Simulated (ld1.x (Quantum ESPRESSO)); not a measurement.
# Tb: generating and testing a TM potential

Task: generate the file, and judge it by its errors in other configurations, its logarithmic derivatives, its ghosts and its cutoff.

Program: ld1.x (Quantum ESPRESSO) 7.5. Reference atom: PBEsol, scalar-relativistic, spherical and spin-unpolarised. All values are calculated.

**1. The atom and the settings**

The settings as typed:

| Property | Result |
| --- | --- |
| element | terbium (Tb, Z = 65) |
| type | norm-conserving Troullier–Martins (Kleinman–Bylander form) |
| frozen core | [Xe] |
| valence charge | 11 |
| reference configuration | 4f9 5d1 6s1 6p0 |
| partial waves | 6s (bound): rc 3.95 bohr; 5d (bound): rc 3.05 bohr; 4f (bound): rc 0.70 bohr; 6p (bound, empty): rc 4.20 bohr |
| local potential | the p channel |
| core correction | not asked for |

The outer shells as boxes (Hund's rule for the drawing; the calculation is spin-unpolarised):

```
[Xe] core
4f [↑↓][↑↓][↑ ][↑ ][↑ ][↑ ][↑ ]
5d [↑ ][  ][  ][  ][  ]
6s [↑ ]
6p [  ][  ][  ]
```

An earlier all-electron run gives the scale for the radii.

All-electron outer shells of the reference configuration (PBEsol, scalar-relativistic, ld1.x):

```json
{"shell": "5s", "level (eV)": "-46.63", "outermost node (bohr)": "0.64", "outermost maximum (bohr)": "1.18"}
{"shell": "5p", "level (eV)": "-24.03", "outermost node (bohr)": "0.69", "outermost maximum (bohr)": "1.35"}
{"shell": "6s", "level (eV)": "-3.47", "outermost node (bohr)": "1.61", "outermost maximum (bohr)": "3.58"}
{"shell": "4f", "level (eV)": "-2.27", "outermost node (bohr)": "–", "outermost maximum (bohr)": "0.56"}
{"shell": "6p", "level (eV)": "-1.10", "outermost node (bohr)": "1.97", "outermost maximum (bohr)": "5.08"}
{"shell": "5d", "level (eV)": "-0.94", "outermost node (bohr)": "0.78", "outermost maximum (bohr)": "2.20"}
```

**2. The generation run**

The input, Tb.in:

```
 &input
   title='Tb', zed=65., rel=1, dft='PBESOL', iswitch=3,
   config='[Xe] 4f9 5d1 6s1 6p0',
   nld=4, rlderiv=4.55, eminld=-2.0, emaxld=5.0, deld=0.02
 /
 &inputp
   pseudotype=2, tm=.true., lloc=1,
   nlcc=.false.,
   file_pseudopw='Tb.UPF', file_wfcaegen='ae.wfc', file_wfcncgen='nc.wfc', file_beta='beta', file_chi='chi'
 /
4
6S  1  0   1.00   0.00  3.95  3.95  0.0
5D  3  2   1.00   0.00  3.05  3.05  0.0
4F  4  3   9.00   0.00  0.70  0.70  0.0
6P  2  1   0.00   0.00  4.20  4.20  0.0
 &test
   configts(1)='4f9 5d1 6s1 6p0'
 /
```

On the command line:

```sh
$ ld1.x < Tb.in > Tb.out
```

What the program wrote to Tb.out (without the banner and most projector matrices):

```text
     Program LD1 v.7.5
     --------------------------- All-electron run ----------------------------

     Tb
     scalar relativistic calculation

     atomic number is 65.00
     dft =PBESOL   lsd =0 sic =0 latt =0  beta=0.20 tr2=1.0E-14
     Exchange-correlation= PBESOL
                           (   1   4  10   8   0   0   0)
     mesh =1263 r(mesh) =  99.54529 a.u. xmin = -7.00 dx = 0.01250
     1 Ry =  13.60569312 eV, c = 137.03599908

     n l     nl                  e(Ry)          e(Ha)          e(eV)
     1 0     1S 1( 2.00)     -3810.1817     -1905.0908    -51840.1625
     2 0     2S 1( 2.00)      -631.5796      -315.7898     -8593.0780
     2 1     2P 1( 6.00)      -561.2510      -280.6255     -7636.2095
     3 0     3S 1( 2.00)      -140.0219       -70.0110     -1905.0955
     3 1     3P 1( 6.00)      -118.3374       -59.1687     -1610.0627
     4 0     4S 1( 2.00)       -27.6670       -13.8335      -376.4292
     4 1     4P 1( 6.00)       -20.5273       -10.2637      -279.2882
     3 2     3D 1(10.00)       -90.0794       -45.0397     -1225.5922
     5 0     5S 1( 2.00)        -3.4273        -1.7137       -46.6311
     5 1     5P 1( 6.00)        -1.7662        -0.8831       -24.0309
     4 2     4D 1(10.00)       -10.7320        -5.3660      -146.0163
     4 3     4F 1( 9.00)        -0.1665        -0.0833        -2.2658
     5 2     5D 1( 1.00)        -0.0692        -0.0346        -0.9416
     6 0     6S 1( 1.00)        -0.2554        -0.1277        -3.4744
     6 1     6P 1( 0.00)        -0.0806        -0.0403        -1.0963

     final scf error:  3.6E-15 reached in  30 iterations

     Etot =  -23409.847738 Ry,  -11704.923869 Ha, -318507.204377 eV

     Ekin =   25196.311452 Ry,   12598.155726 Ha,  342813.281448 eV
     Encl =  -57224.484256 Ry,  -28612.242128 Ha, -778578.771910 eV
     Eh   =    9122.250688 Ry,    4561.125344 Ha,  124114.543452 eV
     Exc  =    -503.925622 Ry,    -251.962811 Ha,   -6856.257367 eV

     normalization and overlap integrals

     s(1S/1S) =  1.000000  <r> =   0.0215  <r2> =    0.0006  r(max) =   0.0136
     s(2S/2S) =  1.000000  <r> =   0.0915  <r2> =    0.0099  r(max) =   0.0772
     s(2P/2P) =  1.000000  <r> =   0.0809  <r2> =    0.0080  r(max) =   0.0632
     s(3S/3S) =  1.000000  <r> =   0.2395  <r2> =    0.0655  r(max) =   0.2205
     s(3P/3P) =  1.000000  <r> =   0.2382  <r2> =    0.0657  r(max) =   0.2150
     s(4S/4S) =  1.000000  <r> =   0.5415  <r2> =    0.3311  r(max) =   0.5031
     s(4P/4P) =  1.000000  <r> =   0.5737  <r2> =    0.3745  r(max) =   0.5289
     s(3D/3D) =  1.000000  <r> =   0.2166  <r2> =    0.0551  r(max) =   0.1761
     s(5S/5S) =  1.000000  <r> =   1.3280  <r2> =    1.9880  r(max) =   1.1772
     s(5P/5P) =  1.000000  <r> =   1.5793  <r2> =    2.8479  r(max) =   1.3507
     s(4D/4D) =  1.000000  <r> =   0.6238  <r2> =    0.4518  r(max) =   0.5491
     s(4F/4F) =  1.000001  <r> =   0.9161  <r2> =    1.1952  r(max) =   0.5561
     s(5D/5D) =  1.000000  <r> =   3.8346  <r2> =   19.4673  r(max) =   2.1992
     s(6S/6S) =  1.000000  <r> =   4.2671  <r2> =   20.8172  r(max) =   3.5809
     s(6P/6P) =  1.000000  <r> =   6.2719  <r2> =   45.7515  r(max) =   5.0815

     ------------------------ End of All-electron run ------------------------

     --------------------- Generating NC pseudopotential ---------------------

      Generating local pot.: lloc=1, matching radius rcloc =   4.2000

      Wfc   6S  rcut= 3.958  Using Troullier-Martins method

      Wfc   5D  rcut= 3.082  Using Troullier-Martins method

      Wfc   4F  rcut= 0.705  Using Troullier-Martins method

     ------------------- End of pseudopotential generation -------------------

     [... the all-electron block is printed once more ...]


     Computing logarithmic derivative in   4.56940

       Warning: n=4, l=3 expected 0 nodes, found 1
       Setting wfc to zero for this iteration
       (This warning will only be printed once per wavefunction)

     Message from routine run_pseudo:
     Warning: convergence not achieved
     Computing logarithmic derivative in   4.56940
     Computing the partial wave expansion
     R is outside the sphere for l=    0 j= 0.00
       no projector for channel:   1
     R is outside the sphere for l=    2 j= 0.00
     R is outside the sphere for l=    3 j= 0.00

     ---------------------- Testing the pseudopotential ----------------------

     Tb
     scalar relativistic calculation

     atomic number is 65.00   valence charge is 11.00
     dft =PBESOL   lsd =0 sic =0 latt =0  beta=0.20 tr2=1.0E-14
     mesh =1263 r(mesh) =  99.54529 xmin = -7.00 dx = 0.01250

     n l     nl             e AE (Ry)        e PS (Ry)    De AE-PS (Ry)
     4 3     4F   1( 9.00)       -0.16653       -0.16560       -0.00093
     3 2     5D   1( 1.00)       -0.06920       -0.06920       -0.00001
     1 0     6S   1( 1.00)       -0.25536       -0.25536       -0.00000
     2 1     6P   1( 0.00)       -0.08058       -0.08059        0.00001

     eps = 3.7E-11  iter =201

     Etot =  -23409.847738 Ry,  -11704.923869 Ha, -318507.204377 eV
     Etotps =   -93.454971 Ry,     -46.727485 Ha,   -1271.519650 eV

     Ekin =     337.740752 Ry,     168.870376 Ha,    4595.197023 eV
     Encl =    -171.756639 Ry,     -85.878319 Ha,   -2336.868117 eV
     Ehrt =      96.416608 Ry,      48.208304 Ha,    1311.814780 eV
     Ecxc =     -15.602183 Ry,      -7.801092 Ha,    -212.278519 eV
     Epseu=    -340.253508 Ry,    -170.126754 Ha,   -4629.384816 eV

     ---------------------- End of pseudopotential test ----------------------
```

Wall time 4.7 s (1 thread of Neoverse-V1, shared host). (Generation and the later configuration tests together.)

Partial waves on a coarse radial grid (AE all-electron, PS pseudo):

| r (bohr) | 4f AE | 4f PS |
| --- | --- | --- |
| 0.210 | 0.4345 | 0.2957 |
| 0.420 | 0.9868 | 1.0349 |
| 0.630 | 1.0483 | 1.0488 |
| 0.840 | 0.9117 | 0.9117 |
| 1.050 | 0.7475 | 0.7475 |
| 1.260 | 0.6034 | 0.6034 |
| 1.470 | 0.4865 | 0.4865 |
| 1.680 | 0.3943 | 0.3943 |
| 1.890 | 0.3218 | 0.3218 |
| 2.100 | 0.2648 | 0.2648 |
| 2.310 | 0.2197 | 0.2197 |
| 2.520 | 0.1838 | 0.1838 |
| 2.730 | 0.1550 | 0.1550 |
| 2.940 | 0.1318 | 0.1318 |
| 3.150 | 0.1129 | 0.1129 |
| 3.360 | 0.0973 | 0.0973 |
| 3.570 | 0.0845 | 0.0845 |
| 3.780 | 0.0737 | 0.0737 |
| 3.990 | 0.0646 | 0.0646 |
| 4.200 | 0.0569 | 0.0569 |
| 4.410 | 0.0503 | 0.0503 |
| 4.620 | 0.0445 | 0.0445 |
| 4.830 | 0.0395 | 0.0395 |
| 5.040 | 0.0352 | 0.0352 |
| 5.250 | 0.0313 | 0.0313 |
| 5.460 | 0.0280 | 0.0280 |

**3. Configuration tests**

The input, Tb.test.in:

```
 &input
   title='Tb', zed=65., rel=1, dft='PBESOL', iswitch=2,
   config='[Xe] 4f9 5d1 6s1 6p0'
 /
 &test
   file_pseudo='Tb.UPF', nconf=8,
   configts(1)='4f9 5d1 6s1 6p0',
   configts(2)='4f9 5d0 6s2 6p0',
   configts(3)='4f9 5d0 6s1 6p0',
   configts(4)='4f9 5d0 6s0 6p0',
   configts(5)='4f9 5d0 6s1.5 6p0',
   configts(6)='4f7 5d0 6s0 6p0',
   configts(7)='4f8 5d1 6s2 6p0',
   configts(8)='4f8 5d1 6s1 6p0'
 /
```

On the command line:

```sh
$ ld1.x < Tb.test.in > Tb.test.out
```

Tb.test.out, the pseudopotential blocks, each with the warnings that came before it:

```text
     Warning: convergence not achieved
     Warning: n=4, l=3 expected 0 nodes, found 1
     ---------------------- Testing the pseudopotential ----------------------

     Tb
     scalar relativistic calculation

     atomic number is 65.00   valence charge is 11.00
     dft =PBESOL   lsd =0 sic =0 latt =0  beta=0.20 tr2=1.0E-14
     mesh =1263 r(mesh) =  99.54529 xmin = -7.00 dx = 0.01250

     n l     nl             e AE (Ry)        e PS (Ry)    De AE-PS (Ry)
     4 3     4F   1( 9.00)       -0.16653       -0.16560       -0.00093
     3 2     5D   1( 1.00)       -0.06920       -0.06920       -0.00001
     1 0     6S   1( 1.00)       -0.25536       -0.25536       -0.00000
     2 1     6P   1( 0.00)       -0.08058       -0.08059        0.00001

     eps = 2.4E-10  iter =201

     Etot =  -23409.847738 Ry,  -11704.923869 Ha, -318507.204377 eV
     Etotps =   -93.454970 Ry,     -46.727485 Ha,   -1271.519639 eV

     Ekin =     337.740751 Ry,     168.870376 Ha,    4595.197018 eV
     Encl =    -171.756638 Ry,     -85.878319 Ha,   -2336.868112 eV
     Ehrt =      96.416607 Ry,      48.208304 Ha,    1311.814774 eV
     Ecxc =     -15.602183 Ry,      -7.801092 Ha,    -212.278519 eV
     Epseu=    -340.253507 Ry,    -170.126754 Ha,   -4629.384800 eV

     ---------------------- End of pseudopotential test ----------------------

     Warning: convergence not achieved
     ---------------------- Testing the pseudopotential ----------------------

     Tb
     [...]
     n l     nl             e AE (Ry)        e PS (Ry)    De AE-PS (Ry)
     4 3     4F   1( 9.00)       -0.22576       -0.23681        0.01105  !
     3 2     5D   1( 0.00)       -0.09690       -0.09300       -0.00390
     1 0     6S   1( 2.00)       -0.27360       -0.27236       -0.00124
     2 1     6P   1( 0.00)       -0.08480       -0.08372       -0.00108

     eps = 4.2E-11  iter =201

     Etot =  -23410.029872 Ry,  -11705.014936 Ha, -318509.682433 eV
     Etotps =   -93.638331 Ry,     -46.819165 Ha,   -1274.014393 eV
     dEtot_ae =      -0.182134 Ry
     dEtot_ps =      -0.183361 Ry,   Delta E=       0.001227 Ry

     [...]
     ---------------------- End of pseudopotential test ----------------------

     Warning: convergence not achieved
     ---------------------- Testing the pseudopotential ----------------------

     Tb
     [...]
     n l     nl             e AE (Ry)        e PS (Ry)    De AE-PS (Ry)
     4 3     4F   1( 9.00)       -0.69342       -0.70186        0.00844  !
     3 2     5D   1( 0.00)       -0.51242       -0.50273       -0.00969  !
     1 0     6S   1( 1.00)       -0.64166       -0.63951       -0.00215
     2 1     6P   1( 0.00)       -0.39401       -0.39294       -0.00108

     eps = 7.8E-10  iter =201

     Etot =  -23409.575763 Ry,  -11704.787881 Ha, -318503.503969 eV
     Etotps =   -93.185444 Ry,     -46.592722 Ha,   -1267.852560 eV
     dEtot_ae =       0.271975 Ry
     dEtot_ps =       0.269525 Ry,   Delta E=       0.002450 Ry

     [...]
     ---------------------- End of pseudopotential test ----------------------

     ---------------------- Testing the pseudopotential ----------------------

     Tb
     [...]
     n l     nl             e AE (Ry)        e PS (Ry)    De AE-PS (Ry)
     4 3     4F   1( 9.00)       -1.23856       -1.24947        0.01092  !
     3 2     5D   1( 0.00)       -0.99389       -0.95899       -0.03490  !
     1 0     6S   1( 0.00)       -1.04021       -1.00801       -0.03220  !
     2 1     6P   1( 0.00)       -0.72765       -0.69828       -0.02937  !

     eps = 8.9E-15  iter = 11

     Etot =  -23408.736860 Ry,  -11704.368430 Ha, -318492.090118 eV
     Etotps =   -92.359213 Ry,     -46.179606 Ha,   -1256.611106 eV
     dEtot_ae =       1.110878 Ry
     dEtot_ps =       1.095757 Ry,   Delta E=       0.015121 Ry

     [...]
     ---------------------- End of pseudopotential test ----------------------

     Warning: convergence not achieved
     ---------------------- Testing the pseudopotential ----------------------

     Tb
     [...]
     n l     nl             e AE (Ry)        e PS (Ry)    De AE-PS (Ry)
     4 3     4F   1( 9.00)       -0.44870       -0.45800        0.00930  !
     3 2     5D   1( 0.00)       -0.29494       -0.28882       -0.00611  !
     1 0     6S   1( 1.50)       -0.45264       -0.45134       -0.00130
     2 1     6P   1( 0.00)       -0.23376       -0.23271       -0.00106

     eps = 3.6E-10  iter =201

     Etot =  -23409.848906 Ry,  -11704.924453 Ha, -318507.220266 eV
     Etotps =   -93.457925 Ry,     -46.728963 Ha,   -1271.559854 eV
     dEtot_ae =      -0.001168 Ry
     dEtot_ps =      -0.002956 Ry,   Delta E=       0.001788 Ry

     [...]
     ---------------------- End of pseudopotential test ----------------------

     Warning: n=1, l=0 expected 0 nodes, found 1
     ---------------------- Testing the pseudopotential ----------------------

     Tb
     [...]
     n l     nl             e AE (Ry)        e PS (Ry)    De AE-PS (Ry)
     4 3     4F   1( 7.00)       -3.99828       -4.78597        0.78769  !
     3 2     5D   1( 0.00)       -2.75991       -2.76713        0.00722  !
     1 0     6S   1( 0.00)       -2.36491       -2.75343        0.38852  !
     2 1     6P   1( 0.00)       -1.87586       -1.90103        0.02517  !

     eps = 5.8E-15  iter =  7

     Etot =  -23403.627199 Ry,  -11701.813599 Ha, -318422.569633 eV
     Etotps =   -86.474557 Ry,     -43.237279 Ha,   -1176.546289 eV
     dEtot_ae =       6.220539 Ry
     dEtot_ps =       6.980412 Ry,   Delta E=      -0.759874 Ry

     [...]
     ---------------------- End of pseudopotential test ----------------------

     BEWARE! Errors in PS-KS equations
     Warning: n=3, l=2 expected 0 nodes, found 1
     ---------------------- Testing the pseudopotential ----------------------

     Tb
     [...]
     n l     nl             e AE (Ry)        e PS (Ry)    De AE-PS (Ry)
     4 3     4F   1( 8.00)       -0.66181       -0.66181        0.00000
     3 2     5D   1( 1.00)       -0.17974       -0.21463        0.03489  !
     1 0     6S   1( 2.00)       -0.30987       -0.32133        0.01145  !
     2 1     6P   1( 0.00)       -0.09648       -0.02894       -0.06753  !

     eps = 1.3E-22  iter =  4

     Etot =  -23409.727137 Ry,  -11704.863568 Ha, -318505.563513 eV
     Etotps =    -6.151750 Ry,      -3.075875 Ha,     -83.698827 eV
     dEtot_ae =       0.120601 Ry
     dEtot_ps =      87.303219 Ry,   Delta E=     -87.182618 Ry

     [...]
     ---------------------- End of pseudopotential test ----------------------

     Warning: convergence not achieved
     ---------------------- Testing the pseudopotential ----------------------

     Tb
     [...]
     n l     nl             e AE (Ry)        e PS (Ry)    De AE-PS (Ry)
     4 3     4F   1( 8.00)       -1.13323       -1.43020        0.29698  !
     3 2     5D   1( 1.00)       -0.61526       -0.64235        0.02709  !
     1 0     6S   1( 1.00)       -0.69272       -0.70206        0.00935  !
     2 1     6P   1( 0.00)       -0.42253       -0.41220       -0.01033  !

     eps = 1.2E-10  iter =201

     Etot =  -23409.229536 Ry,  -11704.614768 Ha, -318498.793315 eV
     Etotps =   -92.700408 Ry,     -46.350204 Ha,   -1261.253298 eV
     dEtot_ae =       0.618202 Ry
     dEtot_ps =       0.754562 Ry,   Delta E=      -0.136361 Ry

     [...]
     ---------------------- End of pseudopotential test ----------------------
```

1 test gave no usable energy difference (4f8 5d1 6s2 6p0).

The tests as a table, with energies relative to 4f9 5d1 6s1 6p0. A star marks tests that logged a warning.

```csv
valence configuration,charge,ΔE all-electron (eV),error AE − PS (meV)
4f9 5d0 6s2 6p0 *,0,-2.478,+17
4f9 5d0 6s1 6p0 *,+1,3.700,+33
4f9 5d0 6s0 6p0,+2,15.114,+206
4f9 5d0 6s1.5 6p0 *,+0.5,-0.016,+24
4f7 5d0 6s0 6p0 *,+4,84.635,-10339
4f8 5d1 6s1 6p0 *,+1,8.411,-1855
```

**4. Logarithmic derivatives**

Taken from the files of the generation run. The phase is arctan(r·u′/u) with u = r·R, unwrapped, with energies in Ry. A pole is an energy at which the radial function vanishes at the test radius. The pseudo phase is shifted by a multiple of π to meet the all-electron one at the reference energy. Levels narrower than the energy grid can be missing from the poles. The last column is the largest difference on the grid between −1 and +1 Ry.

| channel | radius (bohr) | reference (Ry) | poles AE | poles PS | window around the reference with phases within 0.05 rad (Ry) | largest difference near zero (rad) |
| --- | --- | --- | --- | --- | --- | --- |
| s | 4.57 | -0.26 | 0.20, 2.87 | 0.18, 1.61, 4.12 | below 0.6 | 0.393 |
| p | 4.57 | -0.08 | -1.77, 0.77, 3.65 | 0.71, 2.74 | -1.7 to 1.1 | 0.029 |
| d | 4.57 | -0.07 | 0.10, 1.92 | 0.11, 2.51 | below 0.4 | 0.996 |
| f | 4.57 | -0.17 | -0.17, 1.50, 3.79 | -0.17, 2.09 | below 0.2 | 0.697 |

Phases (rad) along the scan:

| E (Ry) | d AE | d PS | s AE | s PS |
| --- | --- | --- | --- | --- |
| -2.00 | 1.414 | 1.415 | 1.398 | 1.398 |
| -1.52 | 1.391 | 1.391 | 1.363 | 1.363 |
| -1.04 | 1.351 | 1.352 | 1.292 | 1.291 |
| -0.56 | 1.256 | 1.260 | 0.998 | 0.995 |
| -0.08 | -0.555 | -0.554 | -1.335 | -1.338 |
| 0.40 | -1.861 | -1.809 | -1.655 | -1.678 |
| 0.88 | -3.522 | -2.527 | -1.862 | -2.256 |
| 1.36 | -4.546 | -4.337 | -3.210 | -4.594 |
| 1.84 | -4.697 | -4.598 | -4.477 | -4.786 |
| 2.32 | -4.786 | -4.688 | -4.636 | -5.055 |
| 2.80 | -4.918 | -4.746 | -4.705 | -7.356 |
| 3.28 | -5.848 | -4.805 | -4.757 | -7.728 |
| 3.76 | -7.604 | -4.905 | -4.819 | -7.814 |
| 4.24 | -7.763 | -5.343 | -4.952 | -7.866 |
| 4.72 | -7.824 | -7.441 | -6.105 | -7.919 |

**5. Plane-wave convergence, by spherical Bessel functions**

A separate test, outside the generator: the pseudo-atom's Hamiltonian at the reference potential is diagonalised in spherical Bessel functions j_l(qr) that vanish at 20 bohr, with q² up to the cutoff.

Even at 400 Ry an occupied level stays 54 mRy from its reference, so no cutoffs are read. The ghost test is not conclusive.

**6. What came out**

| quantity | value |
| --- | --- |
| cutoffs | not determined |
| bound ghosts | not determined |
| largest miss of a reference level | 13 meV (4f) |
| largest test error (AE − PS) | -10339 meV, for 4f7 5d0 6s0 6p0 (one of 7 tests with a warning) (1 test unsolved) |
| largest phase difference near zero energy, channels read | 0.996 rad |

What this shows: By total energies transferability is poor: the largest error is 10339 meV on 84.6 eV, for 4f7 5d0 6s0 6p0. That test lies far up in energy; among those under 40 eV, nearer to bonding, the largest error is 1855 meV. Of the tests 1 gave no usable energy difference, which is a warning in itself. Even at 400 Ry an occupied level stays 54 mRy from its reference, so no cutoffs are read. Ghosts could not be judged. The pseudo curves have a pole with no partner nearby in the atom's: s at 1.61 Ry. At positive energy that is a spurious or a displaced resonance.
